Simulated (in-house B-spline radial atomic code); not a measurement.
# Mt⁴⁺: ionisation energy by several methods

The task here is to estimate one member of a computed series from the others.

Program: in-house B-spline radial atomic code version 1. Level of theory: non-relativistic, several functionals, spin-polarised; spherical all-electron atom at the radial basis limit. These are calculated values, not measurements, unless marked.

### The atom as given

- element: meitnerium (Z = 109)
- charge: +4
- electrons: 105
- configuration: [Rn] 5f14 6d5
- nucleus: point

The outer shells:

[Rn] 5f14 6d5
```
[Rn] core
5f [↑↓][↑↓][↑↓][↑↓][↑↓][↑↓][↑↓]
6d [↑ ][↑ ][↑ ][↑ ][↑ ]
```

Where spins are not typed, each open shell is filled with up spins first.

Set-up of the first run:

Input settings:

```ini
Z = 109
electrons = 105.0
configuration = [Rn] 5f14 6d5
hamiltonian = nr
method = rpbe,pbe
spin_polarised = True
```

Steps of the session up to this table: RPBE, a GGA; OLYP, a GGA; SCAN, a meta-GGA; TPSS, a meta-GGA; PBEsol, a GGA.

One of the session's tables, all rows but one given; the rest of the session is left out.

| method | ΔSCF (eV) |
| --- | --- |
| RPBE | ? |
| OLYP | 55.975 |
| PBEsol | 55.846 |
| SCAN | 56.301 |
| TPSS | 55.871 |

**Question.** Estimate the row for RPBE.

As computed: ΔSCF (eV): 55.789. In the column «ΔSCF (eV)» it is the lowest.

Caveats from the session: These runs leave out relativity, which matters at this nuclear charge.

Run times: 5 timed runs behind this took 0.37 to 0.69 s of wall time each (median 0.43 s), on one thread (processor not recorded).
